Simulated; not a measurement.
**Ag2HPb3Cl10: a short molecular-dynamics run**

What does Ag2HPb3Cl10 do over 30 steps of 0.25 fs under a Langevin thermostat at 2000 K? The cell is a defect cell of 16 atoms, taken as it stands, without a relaxation.

Method: DFT PBE, plane waves, PAW, scalar-relativistic, no spin polarisation.

### Step 1. The starting structure

The cell holds 16 atoms (Ag2Cl10HPb3): a = 6.344 Å, b = 8.396 Å, c = 7.333 Å, α = 83.06°, β = 88.10°, γ = 111.74°.

As a file:

```xyz
16
Lattice="0.0248 6.3427 -0.1044 7.7848 -3.1420 -0.0964 0.9146 0.1205 -7.2748" Properties=species:S:1:pos:R:3 pbc="T T T"
Cl    1.9646    2.5285   -4.3001
Cl    7.4203   -0.5444   -6.7525
Cl    6.7338    0.8326   -3.2006
Cl    1.4858    4.0883   -0.8292
Pb    2.3862    1.5461   -6.9241
H     6.6025   -1.5757   -4.1386
Pb    6.2390    1.7254   -0.5526
Pb    1.9585    4.8602   -3.3119
Ag    4.3468    1.7582   -3.8635
Ag    4.8613   -1.4318   -7.2780
Cl    4.0619   -0.2276   -5.0549
Cl    5.1786    2.8107   -5.8583
Cl    4.6753    3.7563   -2.3973
Cl    3.7284    0.5211   -1.2607
Cl    7.9487   -2.6292   -2.0123
Cl    0.7248    6.1606   -5.5249
```

### Step 2. The run

File input.yaml:

```yaml
crystal:
  lattice:
    - [0.024792, 6.342735, -0.104426]
    - [7.7848, -3.142021, -0.096356]
    - [0.914575, 0.120454, -7.274812]
  atoms:
    - { symbol: Cl, position: [0.477989, 0.182488, 0.581814] }
    - { symbol: Cl, position: [0.315421, 0.844967, 0.912485] }
    - { symbol: Cl, position: [0.526394, 0.813789, 0.421616] }
    - { symbol: Cl, position: [0.730144, 0.176646, 0.10116] }
    - { symbol: Pb, position: [0.32219, 0.194528, 0.944583] }
    - { symbol: H, position: [0.128541, 0.782314, 0.556689] }
    - { symbol: Pb, position: [0.663671, 0.792754, 0.055938] }
    - { symbol: Pb, position: [0.855542, 0.197115, 0.44037] }
    - { symbol: Ag, position: [0.513078, 0.495986, 0.517149] }
    - { symbol: Ag, position: [0.006902, 0.507708, 0.99361] }
    - { symbol: Cl, position: [0.169335, 0.440577, 0.686586] }
    - { symbol: Cl, position: [0.710756, 0.570434, 0.787532] }
    - { symbol: Cl, position: [0.864461, 0.561429, 0.309696] }
    - { symbol: Cl, position: [0.306362, 0.458827, 0.162819] }
    - { symbol: Cl, position: [0.070918, 0.989995, 0.262483] }
    - { symbol: Cl, position: [0.958334, 0.002445, 0.745662] }
kpoints:
  mp_grid: { grid: [3, 2, 2] }
magnetization:
  spin_polarized: false
scf:
  occupations: { method: fermi_dirac, width: 0.05 }
hamiltonian:
  pseudopotentials: { kind: paw }
  xc: pbe
basis:
  ecutwfc: 420
md:
  timestep: 0.25
  n_steps: 30
  ensemble: nvt_langevin
  temperature: 2000.0
  initial_velocities: maxwell_boltzmann
  seed: 893778
```

Run with:

```
> dft run input.yaml --threads 2 --pin off --max-ram 2560MiB --backend cpu --events-out ev --progress --plain --runs-dir out
```

Log:

```text
Warning: md: disabling space-group detection — thermal motion breaks the input geometry's symmetry, so no spatial operation reduces the k-mesh or symmetrises the density; time reversal is kept, so that k and −k are solved as one point where they differ and the mesh holds both, and exact exchange and, on two spinor components, a DFT+U term hold to it where the run has them: on two components no moment then forms, and a state that bears one, which a typed moment (crystal.atoms[].spin; refused beside efield: under a hybrid functional) reaches, can lie lower, under hf by electronvolts; crystal.symmetry.detect: false (a key that needs symmetry detection or time reversal refuses this as the deck is read) with time_reversal: false beside it drops time reversal too
Warning: RAYON_NUM_THREADS=2 ignored (pool sized by the plan → 2); use --threads N
Engine: dft, x86_64-unknown-linux-gnu
Pseudopotentials: kind: paw
Pseudopotential: Cl, paw, valence charge 7, recommended cutoff 420 eV (normal), Cl.paw
Pseudopotential: Pb, paw, valence charge 14, recommended cutoff 420 eV (normal), Pb.paw
Pseudopotential: H, paw, valence charge 1, recommended cutoff 420 eV (normal), H.paw
Pseudopotential: Ag, paw, valence charge 19, recommended cutoff 420 eV (normal), Ag.paw
Functional definition: PBE
  parameter kappa = 0.804
  parameter beta = 0.06672455060314922
  exchange = pbe_x(kappa = kappa, mu = beta*pi^2/3)
  correlation = pbe_c(beta = beta)
Crystal: 16 atoms, lattice volume = 358.818 Å³
Basis set: ecut = 420 eV, 7005 PW (Γ), exchange–correlation on 90×120×100 points (8 copies of the dense FFT grid, shifted against one another)
Bands: 92, of which v1, the nominal top of the filled ones, is band 76 counted from 1 (75 counted from 0)
Symmetry: 1 space group operations
k-points: 8 of 12 (time reversal used)
Non-local potential: Cl, projectors of the file, l = 0: 2, l = 1: 2, l = 2: 2
Non-local potential: Pb, projectors of the file, l = 0: 2, l = 1: 2, l = 2: 2, l = 3: 2
Non-local potential: H, projectors of the file, l = 0: 2, l = 1: 1
Non-local potential: Ag, projectors of the file, l = 0: 3, l = 1: 2, l = 2: 2, l = 3: 1
PAW form: soft (Blöchl's): semilocal exchange-correlation on the pseudo side does not see the compensation charge
PAW one-centre angular grid: Cl, 110 points (default); XC on 64 Gauss nodes
PAW one-centre angular grid: Pb, 590 points (default); XC on 64 Gauss nodes
PAW one-centre angular grid: H, 110 points (default); XC on 64 Gauss nodes
PAW one-centre angular grid: Ag, 590 points (default); XC on 64 Gauss nodes
Initial density: superposition of atomic densities (neutral atoms: chi_scale 0, normalization atom), corrected by the library's trained network
Initial wavefunctions: pseudopotential atomic-orbital guess
Functional: x = pbe(κ = 0.804, μ = 0.2195149727645171), c = pbe(β = 0.06672455060314922)
SCF iter   1: F=—  HF=-61719.519721 eV  |F-HF|=—  |Δ(HF+E_count)|=         —  Δρ=8.51e-3  dr2=5.39e-1  ethr=1.77e-3  ⟨swp⟩=6.4  Hψ=2897  notcnv=0  defer=56
preconditioner: auto → LDOS  [metal: Δε(μ)=0.018 eV  Ē_g=12.655 eV  σ=0.050 eV  W_gap=0.09  n_scr=82 (ndim 8)  ℏωp=22.8 eV  f_vac=0.028  D(μ)=6.25/eV (n_scr^D=34)  β→1.0]
SCF iter   2: F=—  HF=-61720.034354 eV  |F-HF|=—  |Δ(HF+E_count)|=   5.15e-1  Δρ=3.57e-2  dr2=9.42e0  ethr=3.57e-4  ⟨swp⟩=3.0  Hψ=1235  notcnv=0  defer=71  recentre
SCF iter   3: F=—  HF=-61719.459931 eV  |F-HF|=—  |Δ(HF+E_count)|=   5.74e-1  Δρ=5.59e-3  dr2=2.24e-1  ethr=3.57e-4  ⟨swp⟩=3.0  Hψ=1064  notcnv=0  defer=71
SCF iter   4: F=—  HF=-61719.428598 eV  |F-HF|=—  |Δ(HF+E_count)|=   3.13e-2  Δρ=1.89e-3  dr2=2.45e-2  ethr=1.48e-4  ⟨swp⟩=1.1  Hψ=849  notcnv=0  defer=71
SCF iter   5: F=—  HF=-61719.425984 eV  |F-HF|=—  |Δ(HF+E_count)|=   2.61e-3  Δρ=7.13e-4  dr2=3.45e-3  ethr=1.62e-5  ⟨swp⟩=1.2  Hψ=672  notcnv=0  defer=71
SCF iter   6: F=—  HF=-61719.425434 eV  |F-HF|=—  |Δ(HF+E_count)|=   5.49e-4  Δρ=3.30e-4  dr2=6.60e-4  ethr=2.28e-6  ⟨swp⟩=2.2  Hψ=957  notcnv=0  defer=71
SCF iter   7: F=—  HF=-61719.425314 eV  |F-HF|=—  |Δ(HF+E_count)|=   1.21e-4  Δρ=1.84e-4  dr2=2.00e-4  ethr=4.37e-7  ⟨swp⟩=2.0  Hψ=935  notcnv=0  defer=71
SCF iter   8: F=—  HF=-61719.425291 eV  |F-HF|=—  |Δ(HF+E_count)|=   2.29e-5  Δρ=8.52e-5  dr2=3.82e-5  ethr=1.32e-7  ⟨swp⟩=2.1  Hψ=974  notcnv=0  defer=71
SCF iter   9: F=—  HF=-61719.425260 eV  |F-HF|=—  |Δ(HF+E_count)|=   3.09e-5  Δρ=3.26e-5  dr2=5.03e-6  ethr=2.53e-8  ⟨swp⟩=2.1  Hψ=967  notcnv=0  defer=71
SCF iter  10: F=—  HF=-61719.425061 eV  |F-HF|=—  |Δ(HF+E_count)|=   1.98e-4  Δρ=1.39e-5  dr2=9.97e-7  ethr=3.33e-9  ⟨swp⟩=2.8  Hψ=1229  notcnv=0  defer=71
SCF iter  11: F=—  HF=-61719.425061 eV  |F-HF|=—  |Δ(HF+E_count)|=   3.28e-8  Δρ=5.54e-6  dr2=2.18e-7  ethr=6.61e-10  ⟨swp⟩=2.0  Hψ=1143  notcnv=0  defer=71
SCF iter  12: F=—  HF=-61719.425061 eV  |F-HF|=—  |Δ(HF+E_count)|=   3.26e-8  Δρ=3.02e-6  dr2=6.01e-8  ethr=1.44e-10  ⟨swp⟩=2.1  Hψ=1158  notcnv=0  defer=71
SCF iter  13: F=—  HF=-61719.425061 eV  |F-HF|=—  |Δ(HF+E_count)|=   1.11e-8  Δρ=1.73e-6  dr2=1.61e-8  ethr=3.98e-11  ⟨swp⟩=2.4  Hψ=1042  notcnv=0  defer=71
SCF iter  14: F=-61719.425061 eV  HF=-61719.425061 eV  |F-HF|=2.58e-9  |Δ(HF+E_count)|=   1.06e-9  Δρ=7.89e-7  dr2=3.64e-9  ethr=1.06e-11  ⟨swp⟩=4.0  Hψ=2232  notcnv=0
SCF 1 converged in 14 iterations: F = -61719.425061 eV  dr2 = 3.64e-9
md step     0: t =     0.00 fs  T =  1875.0 K  F+E_penalty+E_count = -61719.42506138 eV  E_kin = 3.877800 eV  (14 SCF iters)
[... from here on, the SCF cycles and remarks between the steps are left out, and one step in 2 is shown ...]
md step     1: t =     0.25 fs  T =  1910.5 K  F+E_penalty+E_count = -61719.41552395 eV  E_kin = 3.951121 eV  (10 SCF iters)
md step     3: t =     0.75 fs  T =  1943.0 K  F+E_penalty+E_count = -61719.39614168 eV  E_kin = 4.018364 eV  (9 SCF iters)
md step     5: t =     1.25 fs  T =  1975.9 K  F+E_penalty+E_count = -61719.37918579 eV  E_kin = 4.086559 eV  (3 SCF iters)
md step     7: t =     1.75 fs  T =  1972.7 K  F+E_penalty+E_count = -61719.36334863 eV  E_kin = 4.079940 eV  (3 SCF iters)
md step     9: t =     2.25 fs  T =  1939.8 K  F+E_penalty+E_count = -61719.34809306 eV  E_kin = 4.011841 eV  (4 SCF iters)
md step    11: t =     2.75 fs  T =  1968.6 K  F+E_penalty+E_count = -61719.33281362 eV  E_kin = 4.071374 eV  (4 SCF iters)
md step    13: t =     3.25 fs  T =  1990.6 K  F+E_penalty+E_count = -61719.31932880 eV  E_kin = 4.116789 eV  (5 SCF iters)
md step    15: t =     3.75 fs  T =  1951.3 K  F+E_penalty+E_count = -61719.30739460 eV  E_kin = 4.035650 eV  (4 SCF iters)
md step    17: t =     4.25 fs  T =  1905.2 K  F+E_penalty+E_count = -61719.29331494 eV  E_kin = 3.940356 eV  (5 SCF iters)
md step    19: t =     4.75 fs  T =  1832.3 K  F+E_penalty+E_count = -61719.27878541 eV  E_kin = 3.789507 eV  (4 SCF iters)
md step    21: t =     5.25 fs  T =  1825.7 K  F+E_penalty+E_count = -61719.26760966 eV  E_kin = 3.775805 eV  (5 SCF iters)
md step    23: t =     5.75 fs  T =  1843.6 K  F+E_penalty+E_count = -61719.25571026 eV  E_kin = 3.812877 eV  (4 SCF iters)
md step    25: t =     6.25 fs  T =  1921.4 K  F+E_penalty+E_count = -61719.24378481 eV  E_kin = 3.973709 eV  (4 SCF iters)
md step    27: t =     6.75 fs  T =  1827.4 K  F+E_penalty+E_count = -61719.23546616 eV  E_kin = 3.779293 eV  (5 SCF iters)
md step    29: t =     7.25 fs  T =  1903.8 K  F+E_penalty+E_count = -61719.22840297 eV  E_kin = 3.937355 eV  (4 SCF iters)
md step    30: t =     7.50 fs  T =  1933.0 K  F+E_penalty+E_count = -61719.22539109 eV  E_kin = 3.997832 eV  (8 SCF iters)
SCF converged after 8 iterations
Free energy (F): -61719.225391 eV
Harris-Foulkes:  -61719.225391 eV  (|F-HF|=5.41e-9)
Internal energy: -61719.173688 eV  (E = F + TS)
E sigma→0 (E₀):  -61719.199540 eV
Entropy (-TS):   -0.051703 eV (-3.231 meV/atom)
Fermi energy:    6.046939 eV
--- Per-component energies (eV) ---
  E_band       = -1120.831827
  E_kinetic    = 3546.074076
  E_local      = -13616.184392  (includes V_loc(G=0)·N_el)
  E_nonlocal   = 1503.172331
  E_hartree    = 5664.317597
  E_xc         = -2114.018643
  E_vxc        = -2100.531926  (∫ρ·V_xc dr)
  E_paw        = -45606.457182  (= ΣΔE_a)
  E_vpaw       = -1781.991528  (= ΣTr[D̂ρ^β])
  E_aug_tail   = 0.001038  (compensation charges beyond the density's cutoff)
  E_ewald      = -11096.078514
  E_smearing   = -0.051703  (= −TS)
  E_closure    = 0.000000  (closes the sum)
  Σ components = -61719.225391   (vs F -61719.225391, Δ=0.00e0)
--- Forces (eV/Å), atoms counted from 1 ---
  atom   1  Cl    -0.01784397    -0.48495874     0.28808469
  atom   2  Cl    -0.57250521    -0.38133989     0.17510829
  atom   3  Cl     0.20994696    -1.03725912    -0.71727943
  atom   4  Cl    -0.35211786    -0.49613983     0.99708234
  atom   5  Pb     0.08959748     0.11430248    -0.32629523
  atom   6  H      0.30257255     0.34478286     0.72609530
  atom   7  Pb     0.22119286     0.63286857    -0.42582782
  atom   8  Pb     0.10395771     1.13372196    -0.39217095
  atom   9  Ag     0.16688618     0.29174813     1.89083674
  atom  10  Ag     0.44258093    -0.29504020     0.37212079
  atom  11  Cl     0.07320453    -1.33560326    -0.59356008
  atom  12  Cl     0.36666460     1.12115817    -1.08963502
  atom  13  Cl    -0.01030002     0.34797610    -0.17574351
  atom  14  Cl    -0.42207050    -0.06987787    -0.67293017
  atom  15  Cl    -0.43538607     0.50712345    -0.56167352
  atom  16  Cl    -0.16639270    -0.39346009     0.50580229
  max |Σ_I F_I| component: 1.47e-5 eV/Å
--- MD trajectory: 30 steps, t = 0.0 → 7.5 fs ---
  final state: T = 1933.0 K   F+E_penalty+E_count = -61719.22539109 eV   E_kin = 3.997832 eV
```

Run time: 2.1 min. Hardware: 2 threads of Intel Xeon 6975P-C (Granite Rapids), shared host; peak memory 0.96 GiB.

### Step 3. Frames and traces

One step in 2; energies are changes from step 0; msd is the mean square displacement from the start, the centre of mass held:

| time (fs) | T (K) | potential energy change (meV/atom) | msd H (Å²) | msd Cl (Å²) | msd Pb (Å²) | msd Ag (Å²) |
| --- | --- | --- | --- | --- | --- | --- |
| 0.0 | 1875 | 0.0 | 0.000 | 0.000 | 0.000 | 0.000 |
| 0.5 | 1967 | 1.2 | 0.000 | 0.000 | 0.000 | 0.000 |
| 1.0 | 1908 | 2.4 | 0.001 | 0.000 | 0.000 | 0.000 |
| 1.5 | 2001 | 3.4 | 0.002 | 0.000 | 0.000 | 0.000 |
| 2.0 | 2011 | 4.3 | 0.002 | 0.001 | 0.000 | 0.000 |
| 2.5 | 1958 | 5.3 | 0.003 | 0.001 | 0.000 | 0.000 |
| 3.0 | 1940 | 6.2 | 0.003 | 0.001 | 0.000 | 0.000 |
| 3.5 | 1956 | 7.0 | 0.004 | 0.002 | 0.000 | 0.000 |
| 4.0 | 1944 | 7.8 | 0.004 | 0.002 | 0.001 | 0.000 |
| 4.5 | 1850 | 8.7 | 0.004 | 0.003 | 0.001 | 0.000 |
| 5.0 | 1827 | 9.5 | 0.004 | 0.003 | 0.001 | 0.001 |
| 5.5 | 1833 | 10.2 | 0.004 | 0.004 | 0.001 | 0.001 |
| 6.0 | 1863 | 11.0 | 0.004 | 0.005 | 0.001 | 0.001 |
| 6.5 | 1847 | 11.6 | 0.005 | 0.006 | 0.002 | 0.001 |
| 7.0 | 1874 | 12.1 | 0.006 | 0.006 | 0.002 | 0.001 |
| 7.5 | 1933 | 12.5 | 0.009 | 0.007 | 0.002 | 0.001 |

time (fs), T (K) and a bar:
```
      0.0       1875 ########
      0.2       1910 ##############
      0.8       1943 ###################
      1.0       1908 #############
      1.2       1976 ########################
      1.8       1973 ########################
      2.0       2011 ##############################
      2.2       1940 ##################
      2.5       1958 #####################
      3.0       1940 ###################
      3.2       1991 ###########################
      3.5       1956 #####################
      4.0       1944 ###################
      4.2       1905 #############
      4.5       1850 ####
      5.0       1827 
      5.2       1826 
      5.5       1833 #
      5.8       1844 ###
      6.2       1921 ################
      6.5       1847 ###
      6.8       1827 
      7.2       1904 #############
      7.5       1933 #################
```

Pair distribution over the second half of the run:

```csv
r (Å),g Cl–Pb,g Cl–Ag
0.68,0.00,0.00
0.84,0.00,0.00
1.00,0.00,0.00
1.16,0.00,0.00
1.32,0.00,0.00
1.48,0.00,0.00
1.64,0.00,0.00
1.80,0.00,0.00
1.96,0.00,0.00
2.12,0.00,0.00
2.28,0.00,2.52
2.44,0.06,3.40
2.60,2.59,6.83
2.76,3.53,1.83
```

### Step 4. Frames from the trajectory

Extended XYZ, with forces in eV/Å:

```xyz
16
Lattice="0.025 6.343 -0.104 7.785 -3.142 -0.096 0.915 0.120 -7.275" Properties=species:S:1:pos:R:3:forces:R:3 pbc="T T T" time_fs=1.2 T=1976 dE=0.0459
Cl    1.953    2.522   -4.308   -0.267   -0.808    0.023
Cl    7.436   -0.541   -6.743   -0.223   -0.425    0.341
Cl    6.734    0.829   -3.184    0.146   -0.969   -0.554
Cl    1.498    4.097   -0.830   -0.250   -0.515    1.070
Pb    2.381    1.549   -6.925   -0.163    0.061   -0.237
H     6.609   -1.602   -4.161    0.183    0.359    0.482
Pb    6.240    1.721   -0.542    0.269    0.567   -0.190
Pb    1.960    4.861   -3.314    0.121    1.447   -0.253
Ag    4.348    1.757   -3.872    0.270    0.195    1.601
Ag    4.862   -1.433   -7.281    0.303   -0.520    0.500
Cl    4.050   -0.221   -5.063    0.034   -1.123   -0.557
Cl    5.170    2.807   -5.863    0.282    1.066   -1.036
Cl    4.680    3.743   -2.397    0.035    0.132   -0.149
Cl    3.740    0.531   -1.259   -0.248    0.282   -0.688
Cl    7.958   -2.627   -2.019   -0.236    0.474   -0.418
Cl    0.719    6.167   -5.534   -0.256   -0.223    0.064
16
Lattice="0.025 6.343 -0.104 7.785 -3.142 -0.096 0.915 0.120 -7.275" Properties=species:S:1:pos:R:3:forces:R:3 pbc="T T T" time_fs=2.5 T=1958 dE=0.0847
Cl    1.942    2.515   -4.314   -0.221   -0.730    0.084
Cl    7.450   -0.537   -6.734   -0.290   -0.440    0.323
Cl    6.734    0.825   -3.167    0.151   -0.945   -0.579
Cl    1.509    4.105   -0.831   -0.270   -0.520    1.073
Pb    2.376    1.552   -6.926   -0.123    0.065   -0.268
H     6.615   -1.619   -4.164    0.203    0.316    0.491
Pb    6.241    1.716   -0.532    0.267    0.595   -0.252
Pb    1.962    4.861   -3.317    0.110    1.382   -0.285
Ag    4.350    1.755   -3.880    0.260    0.224    1.674
Ag    4.862   -1.434   -7.283    0.329   -0.475    0.475
Cl    4.039   -0.212   -5.070    0.050   -1.180   -0.573
Cl    5.161    2.805   -5.868    0.304    1.092   -1.040
Cl    4.686    3.730   -2.396    0.020    0.173   -0.161
Cl    3.752    0.541   -1.258   -0.283    0.212   -0.677
Cl    7.969   -2.624   -2.027   -0.262    0.469   -0.427
Cl    0.713    6.173   -5.543   -0.244   -0.239    0.143
16
Lattice="0.025 6.343 -0.104 7.785 -3.142 -0.096 0.915 0.120 -7.275" Properties=species:S:1:pos:R:3:forces:R:3 pbc="T T T" time_fs=3.8 T=1951 dE=0.1177
Cl    1.931    2.508   -4.321   -0.176   -0.648    0.149
Cl    7.465   -0.534   -6.726   -0.363   -0.433    0.287
Cl    6.736    0.819   -3.149    0.161   -0.939   -0.608
Cl    1.519    4.112   -0.832   -0.287   -0.515    1.061
Pb    2.371    1.555   -6.927   -0.074    0.074   -0.288
H     6.621   -1.632   -4.151    0.221    0.292    0.531
Pb    6.242    1.713   -0.522    0.262    0.606   -0.299
Pb    1.964    4.862   -3.320    0.099    1.312   -0.316
Ag    4.353    1.753   -3.887    0.246    0.250    1.742
Ag    4.861   -1.436   -7.285    0.357   -0.428    0.453
Cl    4.028   -0.204   -5.076    0.063   -1.235   -0.589
Cl    5.152    2.804   -5.871    0.327    1.109   -1.050
Cl    4.691    3.717   -2.397    0.014    0.217   -0.174
Cl    3.764    0.552   -1.256   -0.316    0.142   -0.668
Cl    7.980   -2.621   -2.035   -0.302    0.466   -0.458
Cl    0.708    6.181   -5.555   -0.232   -0.271    0.228
16
Lattice="0.025 6.343 -0.104 7.785 -3.142 -0.096 0.915 0.120 -7.275" Properties=species:S:1:pos:R:3:forces:R:3 pbc="T T T" time_fs=5.0 T=1827 dE=0.1522
Cl    1.919    2.504   -4.327   -0.130   -0.591    0.202
Cl    7.480   -0.532   -6.718   -0.437   -0.421    0.253
Cl    6.737    0.811   -3.132    0.173   -0.951   -0.643
Cl    1.530    4.119   -0.831   -0.304   -0.509    1.041
Pb    2.366    1.557   -6.929   -0.022    0.085   -0.310
H     6.628   -1.634   -4.138    0.237    0.294    0.575
Pb    6.243    1.709   -0.513    0.253    0.618   -0.343
Pb    1.966    4.862   -3.323    0.094    1.257   -0.336
Ag    4.357    1.752   -3.895    0.223    0.253    1.804
Ag    4.860   -1.438   -7.287    0.384   -0.381    0.423
Cl    4.020   -0.197   -5.084    0.073   -1.267   -0.587
Cl    5.143    2.804   -5.874    0.355    1.125   -1.072
Cl    4.695    3.705   -2.399    0.009    0.261   -0.176
Cl    3.775    0.563   -1.254   -0.347    0.070   -0.666
Cl    7.991   -2.619   -2.043   -0.340    0.466   -0.484
Cl    0.705    6.190   -5.569   -0.218   -0.310    0.317
16
Lattice="0.025 6.343 -0.104 7.785 -3.142 -0.096 0.915 0.120 -7.275" Properties=species:S:1:pos:R:3:forces:R:3 pbc="T T T" time_fs=6.2 T=1921 dE=0.1813
Cl    1.905    2.500   -4.333   -0.075   -0.537    0.249
Cl    7.493   -0.531   -6.712   -0.507   -0.405    0.218
Cl    6.739    0.803   -3.117    0.186   -0.984   -0.680
Cl    1.540    4.127   -0.830   -0.323   -0.502    1.018
Pb    2.361    1.560   -6.930    0.031    0.098   -0.326
H     6.643   -1.628   -4.120    0.262    0.318    0.634
Pb    6.244    1.705   -0.503    0.241    0.630   -0.385
Pb    1.968    4.863   -3.327    0.094    1.199   -0.357
Ag    4.361    1.752   -3.904    0.196    0.269    1.851
Ag    4.861   -1.439   -7.288    0.411   -0.340    0.395
Cl    4.012   -0.190   -5.091    0.077   -1.301   -0.589
Cl    5.137    2.804   -5.878    0.366    1.127   -1.080
Cl    4.698    3.692   -2.402    0.001    0.304   -0.173
Cl    3.784    0.574   -1.250   -0.380    0.000   -0.670
Cl    8.000   -2.619   -2.053   -0.380    0.477   -0.511
Cl    0.701    6.200   -5.584   -0.199   -0.354    0.407
16
Lattice="0.025 6.343 -0.104 7.785 -3.142 -0.096 0.915 0.120 -7.275" Properties=species:S:1:pos:R:3:forces:R:3 pbc="T T T" time_fs=7.5 T=1933 dE=0.1997
Cl    1.890    2.494   -4.336   -0.018   -0.485    0.288
Cl    7.505   -0.531   -6.708   -0.573   -0.381    0.175
Cl    6.740    0.799   -3.104    0.210   -1.037   -0.717
Cl    1.551    4.136   -0.829   -0.352   -0.496    0.997
Pb    2.356    1.562   -6.932    0.090    0.114   -0.326
H     6.670   -1.620   -4.086    0.303    0.345    0.726
Pb    6.246    1.701   -0.494    0.221    0.633   -0.426
Pb    1.970    4.864   -3.329    0.104    1.134   -0.392
Ag    4.366    1.750   -3.911    0.167    0.292    1.891
Ag    4.861   -1.442   -7.289    0.443   -0.295    0.372
Cl    4.005   -0.184   -5.098    0.073   -1.336   -0.594
Cl    5.131    2.803   -5.882    0.367    1.121   -1.090
Cl    4.701    3.679   -2.402   -0.010    0.348   -0.176
Cl    3.795    0.584   -1.248   -0.422   -0.070   -0.673
Cl    8.008   -2.620   -2.065   -0.435    0.507   -0.562
Cl    0.695    6.209   -5.600   -0.166   -0.393    0.506
```

### Step 5. Results

```
                             quantity                                     value
                               length                       30 steps of 0.25 fs
     temperature, first and last step                           1875 and 1933 K
             temperature, second half          mean 1874 K, from 1826 to 1951 K
        potential energy, second half               +10 meV/atom from the start
mean square displacement, second half  H 0.005, Cl 0.004, Pb 0.001, Ag 0.001 Å²
```

What this shows: Against a set 2000 K the second half averages 1874 K with a spread of 44 K (in equilibrium 16 atoms would scatter by about 408 K, over a far longer run). The farthest move is 0.10 Å, against a mean nearest distance of 2.6 Å at the start: no atom has changed site so far. 8 fs on 16 atoms is far too short and small for converged averages. The nuclei move classically, without zero-point motion, which matters most for hydrogen.
